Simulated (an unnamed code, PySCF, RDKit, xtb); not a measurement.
# C2H5MgO: from the formula to a structure, part 2 of 2

Task: start from the formula C2H5MgO (odd number of electrons), draw up candidate structures, narrow them down in stages, and characterise the one that lies lowest at 298.15 K.

xtb, the unnamed code and PySCF; isolated molecules. The steps go on from the part before.

### 9 Zero-point energy and free-energy terms

At 298.15 K and 1 atm, ideal gas, rigid rotor and harmonic oscillator:

```tsv
label	SMILES	spin	point group	lowest mode (cm⁻¹)	zero-point (kcal/mol)	G − E (kcal/mol)
c430a	CC[O][Mg]	doublet	Cs	65	43.3	24.6
```

### 10 Energies at the top level

Each finalist gets a single point at CCSD(T)/def2-SVP + MP2/def2-TZVPP - MP2/def2-SVP.

c430a, CCSD(T)/def2-SVP:

Input file input.yaml:

```yaml
crystal:
  periodic: [false, false, false]
  atoms:
    - {symbol: C, position_ang: [-1.230567, 0.777010, -0.457127]}
    - {symbol: C, position_ang: [-1.218137, 1.097761, 1.035772]}
    - {symbol: Mg, position_ang: [1.730588, 0.844926, 2.173333]}
    - {symbol: O, position_ang: [0.048115, 1.002350, 1.585001]}
    - {symbol: H, position_ang: [-2.247640, 0.858240, -0.876908]}
    - {symbol: H, position_ang: [-0.864446, -0.247885, -0.634276]}
    - {symbol: H, position_ang: [-0.573601, 1.471831, -1.006177]}
    - {symbol: H, position_ang: [-1.631352, 2.118460, 1.184521]}
    - {symbol: H, position_ang: [-1.920339, 0.409988, 1.554018]}
basis:
  gaussian: {orbitals: def2-SVP}
magnetization: {spin_polarized: true, initial_magnetization: 1}
correlation: {method: ccsd_t, frozen_orbitals: {C: 1, Mg: 1, H: 0, O: 1}}
scf: {omitted_lower_state_checks: [cluster_reference]}
```

On the command line:

```bash
$ dft run input.yaml --threads 2 --pin off --max-ram 4350MiB --events-out events.jsonl --progress --plain --runs-dir runs
```

What it wrote, shortened:

```text
Warning: RAYON_NUM_THREADS=2 ignored (pool sized by the plan → 2); use --threads N
Functional definition: HF
  name "HF"
[...]
833 factors; integrals over basis functions are off by at most 1.1e-3 eV
[...]
mean field -9604.33893111 eV, -352.9529456635 hartree, gradient 2.7e-6 eV, S^2 0.750724; 0 other end points of the search recorded, 0 dependent functions left out
4 core orbitals not correlated: weight in the atoms' cores, before any rotation towards them, 1.000 or more for the frozen orbitals, at most 0.000 for the correlated occupied ones
reference -9604.33893111 eV, -352.9529456635 hartree; 15, 14 occupied and 66, 67 virtual orbitals, 833 factors
second order -13.45743204 eV of doubles, -0.00000000 eV of singles
cycle   1  -13.89672197 eV  change   -4.4e-1 eV  update   9.5e-2
[...]
cycle  10  -14.35960719 eV  change    1.4e-5 eV  update   2.3e-5
perturbative correction -0.38897288 eV, -0.0142944897 hartree
Total energy: -9619.08751118 eV, -353.4949459843 hartree
Checks for a lower state left out: cluster_reference
```

Run time: 15 s. Hardware: 2 threads of Arm Neoverse V2, shared host; peak memory 0.65 GiB.

### 11 c430a at MP2/def2-TZVPP

Edit input.yaml of step 10 so:

```diff
@@ -13,5 +13,4 @@
 basis:
-  gaussian: {orbitals: def2-SVP}
+  gaussian: {orbitals: def2-TZVPP}
 magnetization: {spin_polarized: true, initial_magnetization: 1}
-correlation: {method: ccsd_t, frozen_orbitals: {C: 1, Mg: 1, H: 0, O: 1}}
-scf: {omitted_lower_state_checks: [cluster_reference]}
+correlation: {method: mp2, frozen_orbitals: {C: 1, Mg: 1, H: 0, O: 1}}
```

On the command line:

```bash
$ dft run input.yaml --threads 2 --pin off --max-ram 4350MiB --events-out events.jsonl --progress --plain --runs-dir runs
```

What it wrote:

```text
Warning: RAYON_NUM_THREADS=2 ignored (pool sized by the plan → 2); use --threads N
[... 2 set-up lines as earlier in the session ...]
  exchange = exact_x
  correlation = 0
1242 factors; integrals over basis functions are off by at most 1.1e-3 eV
mean field evaluation 1: about -9606.1700 eV, gradient 3.1e1 eV
mean field evaluation 2: about -9606.1734 eV, gradient 3.1e1 eV
mean field evaluation 4: about -9610.8846 eV, gradient 3.4e0 eV
mean field evaluation 8: about -9611.0103 eV, gradient 1.5e-1 eV
mean field -9611.01088029 eV, -353.1981352736 hartree, gradient 2.4e-6 eV, S^2 0.750714; 0 other end points of the search recorded, 0 dependent functions left out
4 core orbitals not correlated: weight in the atoms' cores, before any rotation towards them, 1.000 or more for the frozen orbitals, at most 0.000 for the correlated occupied ones
reference -9611.01088029 eV, -353.1981352736 hartree; 15, 14 occupied and 176, 177 virtual orbitals, 1242 factors
second order -21.00309358 eV of doubles, -0.00000000 eV of singles
Total energy: -9632.01397388 eV, -353.9699847264 hartree
```

Run time: 3.6 s. Hardware: 2 threads of Arm Neoverse V2, shared host.

### 12 The ranking

Energies in kcal/mol from c430a; G adds the thermal terms to the CCSD(T)/def2-SVP + MP2/def2-TZVPP - MP2/def2-SVP energy. The columns left of the relaxed level are at the tight-binding geometries.

```tsv
label	SMILES	spin	GFN2-xTB	HF/STO-3G	r2SCAN-D4/def2-SVP	B3LYP-D3(BJ)/def2-SVP	HF/def2-SVP	MP2/def2-SVP	CCSD(T)/def2-SVP + MP2/def2-TZVPP - MP2/def2-SVP	G	share at equilibrium	T1
c430a	CC[O][Mg]	doublet	0.0	0.0	0.0	0.0	0.0	0.0	0.0	0.0	100.0 %	0.013
```

Lowest found: c430a, `CC[O][Mg]`, a doublet of point group Cs. Bond lengths: C1–C2 1.527 Å, C2–O4 1.384 Å, Mg3–O4 1.789 Å, C1–H5 1.103 Å, C1–H6 1.103 Å, C1–H7 1.103 Å, C2–H8 1.111 Å, C2–H9 1.111 Å. Some angles: C1–C2–O4 112.4°, C2–O4–Mg3 175.7°, C1–C2–H8 108.7°, C1–C2–H9 108.7°, O4–C2–H8 110.5°, O4–C2–H9 110.5°, C2–C1–H5 111.3°, C2–C1–H6 110.5°, C2–C1–H7 110.5°, H8–C2–H9 105.7°.

```xyz
9

C    -1.2306    0.7770   -0.4571
C    -1.2181    1.0978    1.0358
Mg    1.7306    0.8449    2.1733
O     0.0481    1.0024    1.5850
H    -2.2476    0.8582   -0.8769
H    -0.8644   -0.2479   -0.6343
H    -0.5736    1.4718   -1.0062
H    -1.6314    2.1185    1.1845
H    -1.9203    0.4100    1.5540
```

### 13 Density, orbitals and dipole (PBE0/def2-TZVPD)

Edit input.yaml of step 11 so:

```diff
@@ -13,4 +13,5 @@
 basis:
-  gaussian: {orbitals: def2-TZVPP}
+  gaussian: {orbitals: def2-TZVPD}
 magnetization: {spin_polarized: true, initial_magnetization: 1}
-correlation: {method: mp2, frozen_orbitals: {C: 1, Mg: 1, H: 0, O: 1}}
+hamiltonian: {xc: {name: PBE0}}
+output: {forces: true, orbitals: {seedname: orbitals}}
```

On the command line:

```bash
$ dft run input.yaml --threads 2 --pin off --max-ram 4350MiB --events-out events.jsonl --progress --plain --runs-dir runs
```

What it wrote, shortened:

```text
Warning: RAYON_NUM_THREADS=2 ignored (pool sized by the plan → 2); use --threads N
Functional definition: PBE0
  name "PBE0"
[...]
1095 factors; their error is unknown
[...]
mean field -9641.09737619 eV, -354.3037936045 hartree, gradient 1.6e-5 eV, S^2 0.750925; 0 other end points of the search recorded, 0 dependent functions left out
[...]
reference -9641.09741674 eV, -354.3037950945 hartree; 19, 18 occupied and 175, 176 virtual orbitals, 1095 factors
Total energy: -9641.09741674 eV, -354.3037950945 hartree
Atom 0 at    -1.230567     0.777010    -0.457127 Å, force     0.048413    -0.023790    -0.071971 eV/Å
Atom 1 at    -1.218137     1.097761     1.035772 Å, force    -0.078843     0.017494     0.019118 eV/Å
Atom 2 at     1.730588     0.844926     2.173333 Å, force    -0.250507     0.023636    -0.086713 eV/Å
Atom 3 at     0.048115     1.002350     1.585001 Å, force    -0.027669    -0.002196    -0.031896 eV/Å
Atom 4 at    -2.247640     0.858240    -0.876908 Å, force     0.266735    -0.016260     0.133369 eV/Å
Atom 5 at    -0.864446    -0.247885    -0.634276 Å, force    -0.106924     0.274118     0.055638 eV/Å
Atom 6 at    -0.573601     1.471831    -1.006177 Å, force    -0.183672    -0.179701     0.153780 eV/Å
Atom 7 at    -1.631352     2.118460     1.184521 Å, force     0.131560    -0.251761    -0.041251 eV/Å
Atom 8 at    -1.920339     0.409988     1.554018 Å, force     0.200906     0.158460    -0.130073 eV/Å
Dipole moment:     0.346176    -0.030474     0.129941 e Å
```

Run time: 6.6 s. Hardware: 2 threads of Arm Neoverse V2, shared host; peak memory 0.5 GiB.

### 14 Frequencies after a tight-binding relaxation (GFN2-xTB)

Input file start.xyz:

```xyz
9
c430a
C     -1.230567     0.777010    -0.457127
C     -1.218137     1.097761     1.035772
Mg     1.730588     0.844926     2.173333
O      0.048115     1.002350     1.585001
H     -2.247640     0.858240    -0.876908
H     -0.864446    -0.247885    -0.634276
H     -0.573601     1.471831    -1.006177
H     -1.631352     2.118460     1.184521
H     -1.920339     0.409988     1.554018
```

On the command line:

```bash
$ xtb start.xyz --gfn 2 --ohess tight --uhf 1
```

What it wrote, shortened:

```text
* xtb version 6.7.1
[...]
          :  # basis functions                  27          :
[...]
          :  # electrons                        21          :
[...]
          :  Hamiltonian                  GFN2-xTB          :
[...]
          :  net charge                          0          :
          :  unpaired electrons                  1          :
[...]
   *** convergence criteria satisfied after 15 iterations ***
[...]
   *** GEOMETRY OPTIMIZATION CONVERGED AFTER 11 ITERATIONS ***
[...]
   *** convergence criteria satisfied after 3 iterations ***
[...]
         ::                     SUMMARY                     ::
         :::::::::::::::::::::::::::::::::::::::::::::::::::::
         :: total energy             -11.435805336885 Eh    ::
         :: gradient norm              0.000061830213 Eh/a0 ::
         :: HOMO-LUMO gap              7.391433029080 eV    ::
         ::.................................................::
         :: SCC energy               -11.547799265851 Eh    ::
         :: -> isotropic ES            0.072087244647 Eh    ::
         :: -> anisotropic ES          0.007402532561 Eh    ::
         :: -> anisotropic XC          0.001212960994 Eh    ::
         :: -> dispersion             -0.004605196810 Eh    ::
         :: repulsion energy           0.111993928966 Eh    ::
         :: add. restraining           0.000000000000 Eh    ::
         :: total charge               0.000000000000 e     ::
         :::::::::::::::::::::::::::::::::::::::::::::::::::::
[...]
        11        1.0000           -0.3170724              -8.6280 (HOMO)
        12                         -0.0454421              -1.2365 (LUMO)
[...]
molecular dipole:
                 x           y           z       tot (Debye)
 q only:        0.636      -0.169      -0.285
   full:        1.157      -0.240      -0.203       3.048
molecular quadrupole (traceless):
[...]
          | TOTAL ENERGY              -11.435805336885 Eh   |
          | TOTAL ENTHALPY            -11.361943902083 Eh   |
          | TOTAL FREE ENERGY         -11.397417236394 Eh   |
          | GRADIENT NORM               0.000061709971 Eh/α |
[...]
```

### 15 Electronic excitations (TD-B3LYP/def2-SVPD)

Input file input.xyz:

```xyz
9
C2H5MgO
C     -1.230567     0.777010    -0.457127
C     -1.218137     1.097761     1.035772
Mg     1.730588     0.844926     2.173333
O      0.048115     1.002350     1.585001
H     -2.247640     0.858240    -0.876908
H     -0.864446    -0.247885    -0.634276
H     -0.573601     1.471831    -1.006177
H     -1.631352     2.118460     1.184521
H     -1.920339     0.409988     1.554018
```

Input file input.py:

```python
from pyscf import gto, dft, tdscf

mol = gto.Mole()
mol.atom = 'input.xyz'
mol.basis = 'def2-svpd'
mol.max_memory = 3100
mol.charge = 0
mol.spin = 1
mol.verbose = 3
mol.build()

myscf = dft.UKS(mol)
myscf.xc = 'b3lyp'
myscf = myscf.density_fit(auxbasis='def2-universal-jkfit')
myscf.max_cycle = 100
myscf.grids.level = 2
myscf.kernel()
if not myscf.converged:
    myscf = myscf.newton().run(myscf.mo_coeff, myscf.mo_occ)

energy = myscf.e_tot
print('E(%s) = %.9f' % ('B3LYP', energy))

td = myscf.TDA()
td.nstates = 5
td.kernel()
td.analyze()
roots = td.e * 27.211386
osc = td.oscillator_strength()
print('state   eV      nm      f')
for i, (w, f) in enumerate(zip(roots, osc), 1):
    print('%3d %9.4f %8.1f %9.5f' % (i, w, 1239.842 / w, f))
```

On the command line:

```bash
$ OMP_NUM_THREADS=2 python input.py
```

What it wrote:

```text
WARN: HOMO -0.160326916546298 >= LUMO -0.160326916546299

WARN: HOMO -0.0442293751933026 >= LUMO -0.0436052411642607

converged SCF energy = -354.37805948593  <S^2> = 0.75051631  2S+1 = 2.0005162
E(B3LYP) = -354.378059486
Excitation energies (eV)
[2.74237245 2.82502013 3.56371843 3.57331001 4.50997347]

** Excitation energies and oscillator strengths **
state   eV      nm      f
  1    2.7424    452.1   0.00000
  2    2.8250    438.9   0.00018
  3    3.5637    347.9   0.25566
  4    3.5733    347.0   0.25743
  5    4.5100    274.9   0.17269
```

The roots found:

```tsv
excited state	energy (eV)	strength
1	2.742	0.0000
2	2.825	0.0002
3	3.564	0.2557
4	3.573	0.2574
5	4.510	0.1727
```

### 16 The cation at the same geometry (PBE0/def2-TZVPD)

Input file input.yaml:

```yaml
crystal:
  periodic: [false, false, false]
  atoms:
    - symbol: C
      position_ang: [-1.230567, 0.777010, -0.457127]
    - symbol: C
      position_ang: [-1.218137, 1.097761, 1.035772]
    - symbol: Mg
      position_ang: [1.730588, 0.844926, 2.173333]
    - symbol: O
      position_ang: [0.048115, 1.002350, 1.585001]
    - symbol: H
      position_ang: [-2.247640, 0.858240, -0.876908]
    - symbol: H
      position_ang: [-0.864446, -0.247885, -0.634276]
    - symbol: H
      position_ang: [-0.573601, 1.471831, -1.006177]
    - symbol: H
      position_ang: [-1.631352, 2.118460, 1.184521]
    - symbol: H
      position_ang: [-1.920339, 0.409988, 1.554018]
basis:
  gaussian:
    orbitals: def2-TZVPD
hamiltonian:
  xc: pbe0
total_charge: 1
```

On the command line:

```bash
$ dft run input.yaml --threads 2 --pin off --max-ram 4350MiB --events-out events.jsonl --progress --plain --runs-dir runs
```

What it wrote:

```text
Warning: RAYON_NUM_THREADS=2 ignored (pool sized by the plan → 2); use --threads N
[... 2 set-up lines as earlier in the session ...]
  parameter a = 0.25
  parameter kappa = 0.804
  parameter beta = 0.06672455060314922
  exchange = (1 - a)*pbe_x(kappa = kappa, mu = beta*pi^2/3) + a*exact_x
  correlation = pbe_c(beta = beta)
1095 factors; their error is unknown
mean field evaluation 1: about -9611.7374 eV, gradient 1.0e2 eV
mean field evaluation 2: about -9392.0666 eV, gradient 2.5e2 eV
mean field evaluation 4: about -9632.0470 eV, gradient 2.8e1 eV
mean field evaluation 8: about -9633.5113 eV, gradient 9.4e-2 eV
mean field evaluation 16: about -9633.5403 eV, gradient 4.1e-5 eV
mean field -9633.54034638 eV, -354.0260778812 hartree, gradient 4.1e-5 eV, S^2 0.000000; 0 other end points of the search recorded, 0 dependent functions left out
reference -9633.54038542 eV, -354.0260793159 hartree; 18, 18 occupied and 176, 176 virtual orbitals, 1095 factors
Total energy: -9633.54038542 eV, -354.0260793159 hartree
```

It took 2.6 s on 2 threads of Arm Neoverse V2, shared host.

Difference from the parent: 7.56 eV. Only this spin of the product was run; a higher spin can lie lower.

### 17 The anion at the same geometry (PBE0/def2-TZVPD)

Input file input.yaml:

```yaml
crystal:
  periodic: [false, false, false]
  atoms:
    - {symbol: C, position_ang: [-1.230567, 0.777010, -0.457127]}
    - {symbol: C, position_ang: [-1.218137, 1.097761, 1.035772]}
    - {symbol: Mg, position_ang: [1.730588, 0.844926, 2.173333]}
    - {symbol: O, position_ang: [0.048115, 1.002350, 1.585001]}
    - {symbol: H, position_ang: [-2.247640, 0.858240, -0.876908]}
    - {symbol: H, position_ang: [-0.864446, -0.247885, -0.634276]}
    - {symbol: H, position_ang: [-0.573601, 1.471831, -1.006177]}
    - {symbol: H, position_ang: [-1.631352, 2.118460, 1.184521]}
    - {symbol: H, position_ang: [-1.920339, 0.409988, 1.554018]}
basis:
  gaussian:
    orbitals: def2-TZVPD
total_charge: -1
hamiltonian:
  xc: {name: PBE0}
scf:
  lower_state_search: "off"
```

On the command line:

```bash
$ dft run input.yaml --threads 2 --pin off --max-ram 4350MiB --events-out events.jsonl --progress --plain --runs-dir runs
```

What it wrote, shortened:

```text
Warning: RAYON_NUM_THREADS=2 ignored (pool sized by the plan → 2); use --threads N
[... 2 set-up lines as earlier in the session ...]
[...]
1095 factors; their error is unknown
[...]
mean field -9642.16338550 eV, -354.3429687239 hartree, gradient 3.5e-6 eV, S^2 0.000000; 0 other end points of the search recorded, 0 dependent functions left out
reference -9642.16341898 eV, -354.3429699544 hartree; 19, 19 occupied and 175, 175 virtual orbitals, 1095 factors
Total energy: -9642.16341898 eV, -354.3429699544 hartree
Checks for a lower state left out: stability, starts, cluster_reference, orbital_swaps, neighbouring_geometries, increment
```

Wall time 1.6 s (2 threads of Arm Neoverse V2, shared host).

Parent less the species with the added electron: 1.07 eV.

### 18 The quartet at the same geometry (PBE0/def2-TZVPD)

Edit input.yaml of step 17 so:

```diff
@@ -15,6 +15,6 @@
     orbitals: def2-TZVPD
-total_charge: -1
+magnetization:
+  spin_polarized: true
+  initial_magnetization: 3
 hamiltonian:
-  xc: {name: PBE0}
-scf:
-  lower_state_search: "off"
+  xc: pbe0
```

On the command line:

```bash
$ dft run input.yaml --threads 2 --pin off --max-ram 4350MiB --events-out events.jsonl --progress --plain --runs-dir runs
```

What it wrote, shortened:

```text
Warning: RAYON_NUM_THREADS=2 ignored (pool sized by the plan → 2); use --threads N
[... 7 set-up lines as earlier in the session ...]
1095 factors; their error is unknown
mean field evaluation 1: about -9626.7050 eV, gradient 3.9e1 eV
mean field evaluation 2: about -9602.2759 eV, gradient 6.6e1 eV
mean field evaluation 4: about -9634.9502 eV, gradient 1.3e1 eV
mean field evaluation 8: about -9636.0142 eV, gradient 2.6e-1 eV
mean field evaluation 16: about -9636.0452 eV, gradient 4.4e-3 eV
mean field evaluation 32: about -9636.0452 eV, gradient 1.9e-5 eV
mean field evaluation 64: about -9635.8547 eV, gradient 2.6e0 eV
mean field -9636.04521941 eV, -354.1181302672 hartree, gradient 8.9e-6 eV, S^2 3.754723; 8 other end points of the search recorded, 0 dependent functions left out
reference -9636.04526904 eV, -354.1181320910 hartree; 20, 17 occupied and 174, 177 virtual orbitals, 1095 factors
Total energy: -9636.04526904 eV, -354.1181320910 hartree
```

It took 39 s on 2 threads of Arm Neoverse V2, shared host; peak memory 0.72 GiB.

It lies 5.05 eV above the doublet.

### 19 Stability of the SCF solution (PBE0/def2-SVP)

Input file mol.xyz:

```xyz
9

C     -1.230567     0.777010    -0.457127
C     -1.218137     1.097761     1.035772
Mg     1.730588     0.844926     2.173333
O      0.048115     1.002350     1.585001
H     -2.247640     0.858240    -0.876908
H     -0.864446    -0.247885    -0.634276
H     -0.573601     1.471831    -1.006177
H     -1.631352     2.118460     1.184521
H     -1.920339     0.409988     1.554018
```

Input file input.py:

```python
# CC[O][Mg]
from pyscf import gto, dft

mol = gto.M(
    atom='mol.xyz',
    max_memory=3100,
    verbose=3,
    basis='def2-svp',
    spin=1,
)

calc0 = dft.UKS(mol)
calc0.xc = 'pbe0'
calc0 = calc0.density_fit(auxbasis='def2-universal-jkfit')
calc0.max_cycle = 100
calc0.grids.level = 3
calc0.kernel()
if not calc0.converged:
    calc0 = calc0.newton().run(calc0.mo_coeff, calc0.mo_occ)

e_final = calc0.e_tot
print('E(%s) = %.9f' % ('PBE0', e_final))
mo_i, mo_e, stable_i, stable_e = calc0.stability(internal=True, external=True, return_status=True)
print('stable: internal', stable_i, 'external', stable_e)
```

On the command line:

```bash
$ OMP_NUM_THREADS=2 python input.py
```

What it wrote:

```text
WARN: HOMO -0.162556074665729 >= LUMO -0.162556074665725

WARN: HOMO -0.0501434169249855 >= LUMO -0.0495353577623494

converged SCF energy = -354.059785399684  <S^2> = 0.75092602  2S+1 = 2.0009258
E(PBE0) = -354.059785400
<class 'pyscf.df.df_jk.DFUKS'> wavefunction is stable in the internal stability analysis
<class 'pyscf.df.df_jk.DFUKS'> wavefunction is stable in the real -> complex stability analysis
<class 'pyscf.df.df_jk.DFUKS'> wavefunction has an UHF/UKS -> GHF/GKS instability
stable: internal True external False
```

The stability test raises a flag; for an open shell a flag towards a general spinor solution can be the free rotation of the spin.

### 20 Results

What follows sums up all 2 parts.

| quantity | value |
| --- | --- |
| lowest structure found | CC[O][Mg], doublet, Cs |
| funnel | 127 starts, 71 minima at GFN2-xTB, 14 screening runs, 2 rescued, 3 relaxed, 1 ranked |
| harmonic wavenumbers, lowest and highest (B3LYP-D3(BJ)/def2-SVP) | 65 and 3105 cm⁻¹ |
| rotational constants, same geometry | 0.7824, 0.0946, 0.08718 cm⁻¹ |
| dipole moment (PBE0/def2-TZVPD) | 1.78 D |
| HOMO energy (highest over α and β) (PBE0/def2-TZVPD) | -5.47 eV |
| LUMO energy (lowest over α and β) (PBE0/def2-TZVPD) | -2.32 eV |
| lowest excitation (TD-B3LYP/def2-SVPD) | 2.74 eV (f = 0.000) |
| strongest of the states computed, same level | 3.57 eV (f = 0.257) |
| vertical ionisation energy (to the singlet cation) | 7.56 eV |
| vertical electron affinity | 1.07 eV |
| vertical quartet less doublet | +5.05 eV |

What this shows: The search ends on `CC[O][Mg]`. Only this structure reached the final ranking, so no rival was compared at the last level. One minimum inside the window was never screened. The stability test raises a flag; for an open shell a flag towards a general spinor solution can be the free rotation of the spin. The search is not exhaustive (a finite list of starts, one conformer a finalist), so a lower isomer can't be ruled out. Patterns outside the rules of the enumeration were met only by chance.

‡ marks the bonded skeleton alone, with all bonds drawn single: no Lewis structure was assigned that passes a check against the bond lengths.
